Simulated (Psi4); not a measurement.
# Si2H2OF2 (SMILES F[Si]1(F)O[SiH2]1): wB97X/def2-SVP

Aim: the vertical ionisation energy of Si2H2OF2 at wB97X/def2-SVP, from 2 runs. 

The calculation is run with Psi4 1.11.

1 further run of the same task is left out (set aside as unsound or not needed). Runs told in other sessions of the task aren't counted.

## (1) The molecule

The species is Si2H2OF2 (7 atoms), meant as a singlet with charge 0. SMILES: `F[Si]1(F)O[SiH2]1`. Geometry: relaxed at PBE0-D4/def2-TZVP.

Bond lengths: F1–Si2 1.578 Å, Si2–F3 1.578 Å, Si2–O4 1.648 Å, Si2–Si5 2.174 Å, O4–Si5 1.718 Å, Si5–H6 1.482 Å, Si5–H7 1.482 Å. Some angles: F1–Si2–F3 105.1°, F1–Si2–O4 114.7°, F1–Si2–Si5 127.3°, F3–Si2–O4 114.7°, F3–Si2–Si5 127.3°, O4–Si2–Si5 51.2°, Si2–O4–Si5 80.4°, Si2–Si5–O4 48.4°, Si2–Si5–H6 124.7°, Si2–Si5–H7 124.7°.

## (2) The energy at wB97X/def2-SVP

Input file job.in:

```
memory 2.2 GB

molecule {
  0 1
  F      0.424200    -1.612100     1.693800
  Si     0.037900    -1.026000     0.280100
  F     -0.194200    -2.288000    -0.639100
  O      1.103500     0.077900    -0.322100
  Si    -0.304800     1.058600    -0.232800
  H     -0.202300     2.188800     0.720000
  H     -0.802800     1.532800    -1.545500
  symmetry c1
}

set basis def2-SVP
set reference rks
set puream true
set e_convergence 1e-09
set d_convergence 1e-08
set scf_type pk
set dft_radial_points 99
set dft_spherical_points 590

result = energy('wb97x')
```

Started as:

```
$ psi4 -n 1 job.in job.out
```

job.out (excerpt; [...] marks lines left out):

```text
[...]
  Running in c1 symmetry.
[...]
  Nuclear repulsion =  309.676526440965517
[...]
  Multiplicity = 1
[...]
  Nalpha       = 28
  Nbeta        = 28
[...]
    Number of basis functions: 88
[...]
   @RKS iter   1:  -854.56019617447816   -4.19897e-01   8.12417e-03 ADIIS/DIIS
[...]
   @RKS iter  12:  -854.75492295070740   -3.41061e-13   7.16650e-09 DIIS
[...]
    Orbital Energies [Eh]
    ---------------------
    Doubly Occupied:
       1A    -66.223298     2A    -66.166992     3A    -24.758680
       4A    -24.758666     5A    -19.215331     6A     -5.482262
       7A     -5.434927     8A     -3.843434     9A     -3.842795
      10A     -3.840506    11A     -3.796731    12A     -3.793453
      13A     -3.792336    14A     -1.325944    15A     -1.302500
      16A     -1.126249    17A     -0.687848    18A     -0.673840
      19A     -0.621444    20A     -0.602182    21A     -0.588197
      22A     -0.557786    23A     -0.549504    24A     -0.545867
      25A     -0.515031    26A     -0.510143    27A     -0.437410
      28A     -0.364423
[...]
  @RKS Final Energy:  -854.75492295070740
   => Energetics <=
    Nuclear Repulsion Energy =            309.6765264409655174
    One-Electron Energy =               -1801.8918803976853269
    Two-Electron Energy =                 691.0466661052042809
    DFT Exchange-Correlation Energy =     -53.5862350991918248
    Empirical Dispersion Energy =           0.0000000000000000
    VV10 Nonlocal Energy =                  0.0000000000000000
    Total Energy =                       -854.7549229507073960
[...]
 Multipole Moments:
 ------------------------------------------------------------------------------------
     Multipole            Electronic (a.u.)      Nuclear  (a.u.)        Total (a.u.)
 ------------------------------------------------------------------------------------
 L = 1.  Multiply by 2.5417464519 to convert [e a0] to [Debye]
 Dipole X            :          0.5175978           -1.1641693           -0.6465715
 Dipole Y            :         -6.4799344            7.1914608            0.7115263
 Dipole Z            :          1.7397464           -1.7743852           -0.0346388
 Magnitude           :                                                    0.9620417
[...]
```

It took 15 s on 1 thread of Intel Xeon Platinum 8488C (Sapphire Rapids), shared host; peak memory 1.1 GiB.

## (3) The doublet cation: energy and forces at U-wB97X/def2-SVP

Input file f2h2osi2.in:

```
memory 2.2 GB

molecule mol {
  1 2
  F      0.424200    -1.612100     1.693800
  Si     0.037900    -1.026000     0.280100
  F     -0.194200    -2.288000    -0.639100
  O      1.103500     0.077900    -0.322100
  Si    -0.304800     1.058600    -0.232800
  H     -0.202300     2.188800     0.720000
  H     -0.802800     1.532800    -1.545500
  units angstrom
  symmetry c1
}

set reference uks
set puream true
set e_convergence 1e-09
set d_convergence 1e-08
set scf_type pk
set dft_radial_points 99
set dft_spherical_points 590
set maxiter 100

result = gradient('wb97x/def2-SVP')
```

Started as:

```
$ psi4 -i f2h2osi2.in -o f2h2osi2.out -n 1
```

f2h2osi2.out (excerpt; [...] marks lines left out):

```text
[...]
  Running in c1 symmetry.
[...]
  Nuclear repulsion =  309.676526440965517
[...]
  Multiplicity = 2
[...]
  Nalpha       = 28
  Nbeta        = 27
[...]
    Number of basis functions: 88
[...]
   @UKS iter   1:  -854.20605932651290   -6.57600e-02   7.38315e-03 ADIIS/DIIS
[...]
   @UKS iter  15:  -854.38711203755440   -8.75389e-12   7.92319e-09 DIIS
[...]
   @S^2 Observed:                7.542611563E-01
[...]
  @UKS Final Energy:  -854.38711203755440
   => Energetics <=
    Nuclear Repulsion Energy =            309.6765264409655174
    One-Electron Energy =               -1788.0413232302375945
    Two-Electron Energy =                 677.3827613258425799
    DFT Exchange-Correlation Energy =     -53.4050765741248767
    Empirical Dispersion Energy =           0.0000000000000000
    VV10 Nonlocal Energy =                  0.0000000000000000
    Total Energy =                       -854.3871120375544024
  UHF NO Occupations:
  HONO-2 :   26  A 1.9997597
  HONO-1 :   27  A 1.9984224
[...]
 Multipole Moments:
 ------------------------------------------------------------------------------------
     Multipole            Electronic (a.u.)      Nuclear  (a.u.)        Total (a.u.)
 ------------------------------------------------------------------------------------
 L = 1.  Multiply by 2.5417464519 to convert [e a0] to [Debye]
 Dipole X            :         -0.0319264           -1.1641693           -1.1960957
 Dipole Y            :         -5.0665707            7.1914608            2.1248900
 Dipole Z            :          1.4759769           -1.7743852           -0.2984083
 Magnitude           :                                                    2.4565932
[...]
  -Total Gradient:
     Atom            X                  Y                   Z
    ------   -----------------  -----------------  -----------------
       1        0.010204373087    -0.011437427363    -0.003815167682
       2       -0.043218023314     0.093982237299    -0.015734666163
       3        0.012228574802    -0.009252666860     0.003829312733
       4        0.024555329327    -0.008952865221    -0.003913167394
       5       -0.014240996414    -0.084408154202     0.028263327825
       6        0.004133044910     0.008755999563    -0.008476698955
       7        0.006343392915     0.011201471457    -0.000121106774
[...]
```

It took 32 s on 1 thread of Intel Xeon Platinum 8488C (Sapphire Rapids), shared host; peak memory 1.1 GiB.

## (4) Outcome

Level: wB97X/def2-SVP.

```
                                          quantity          value
                    singlet Si2H2OF2: total energy  -854.75492 Eh
                   singlet Si2H2OF2: dipole moment         2.45 D
                     singlet Si2H2OF2: HOMO energy       -9.92 eV
                     singlet Si2H2OF2: LUMO energy        0.85 eV
                   singlet Si2H2OF2: HOMO–LUMO gap       10.76 eV
                      doublet cation: total energy  -854.38711 Eh
doublet cation: HOMO energy (highest over α and β)      -17.95 eV
 doublet cation: LUMO energy (lowest over α and β)      -10.13 eV
                              doublet cation: ⟨S²⟩          0.754
          doublet cation: largest force on an atom     5.380 eV/Å
vertical ionisation energy (to the doublet cation)      10.009 eV
```

What this shows: Removing an electron at fixed nuclei costs 10.01 eV (966 kJ/mol). −ε(HOMO) before ionisation, 9.92 eV, is 0.09 eV below this ionisation energy.
